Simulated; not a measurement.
**LuZrO3: one candidate of a structure search**

The task: take a trial cell of LuZrO3 to zero force and stress.

Computed with an electronic-structure code (DFT PBE, scalar-relativistic, plane waves, PAW, unless a step's input says otherwise).

### 1 Starting point

It takes space group R3m (No. 160, trigonal). Conventional cell: a = 5.381 Å, b = 5.381 Å, c = 6.619 Å, α = 90.00°, β = 90.00°, γ = 120.00°. Lu (site symmetry 3m) has 12 O at 2.65 to 2.75 Å as nearest neighbours. Zr (site symmetry 3m) is surrounded by 6 O at 1.78 to 2.04 Å. Around O (site symmetry m) lie 2 Zr at 1.78 to 2.04 Å.

As a file:

```
CELL_PARAMETERS angstrom
2.69053 1.55338 2.20619
-2.69053 1.55338 2.20619
0.00000 -3.10675 2.20619
ATOMIC_POSITIONS crystal
Lu 0.00000 0.00000 0.00000
Zr 0.48450 0.48450 0.48450
O 0.50860 0.50860 0.01750
O 0.01750 0.50860 0.50860
O 0.50860 0.01750 0.50860
```

Recipe of the guess: species swapped into a database cell of BaTiO3 (R3m, No. 160), with Lu on the Ba sites and Zr on the Ti sites. Its size is a rough estimate.

### 2 A first look at the guess

The input, input.yaml:

```yaml
crystal:
  lattice:
    - [2.69052779, 1.55337694, 2.20618794]
    - [-2.69052779, 1.55337694, 2.20618794]
    - [0.0, -3.10675388, 2.20618794]
  atoms:
    - { symbol: Lu, position: [0.0, 0.0, 0.0] }
    - { symbol: Zr, position: [0.48449999, 0.48449999, 0.48449999] }
    - { symbol: O, position: [0.5086, 0.5086, 0.0175] }
    - { symbol: O, position: [0.0175, 0.5086, 0.5086] }
    - { symbol: O, position: [0.5086, 0.0175, 0.5086] }
basis:
  ecutwfc: 420
kpoints:
  mp_grid: { grid: [6, 6, 6] }
hamiltonian:
  xc: pbe
scf:
  occupations: { method: gaussian, width: 0.1 }
  lower_state_search: "off"
output:
  forces: true
  stress: true
  eigenvalues: true
```

Started as:

```console
dft run input.yaml --threads 1 --pin off --max-ram 2560MiB --backend cpu --events-out ev --progress --plain --runs-dir out
```

The log of the run, shortened:

```text
[...]
SCF converged after 9 iterations
Free energy (F): -20620.799018 eV
[...]
E sigma→0 (E₀):  -20620.795070 eV
Entropy (-TS):   -0.007895 eV (-1.579 meV/atom)
Fermi energy:    19.485153 eV
[...]
--- Forces (eV/Å), atoms counted from 1 ---
  atom   1  Lu    -0.00000000    -0.00000000    -0.48757775
  atom   2  Zr     0.00000000    -0.00000000     8.31389329
  atom   3  O      0.00000000     5.31430865    -2.60877334
  atom   4  O     -4.60232630    -2.65715433    -2.60877334
  atom   5  O      4.60232630    -2.65715433    -2.60877334
[...]
--- Stress (GPa, compression-positive) ---
       73.605037       0.000000       0.000000
        0.000000      73.605037      -0.000000
        0.000000      -0.000000      65.228556
  P = ⅓ Tr σ = 70.8129 GPa (708.129 kbar)
--- Band table (eV; the first three rows and the last of 32) ---
[...]
```

Run time: 12 s. Hardware: 1 thread of Arm Neoverse V1, shared host; peak memory 0.34 GiB.

Read-out: pressure 70.8 GPa, largest force 8.31 eV/Å, gap on this mesh none (metal). A cheap, loose relaxation comes first.

(Part 1 of 3 ends here.)
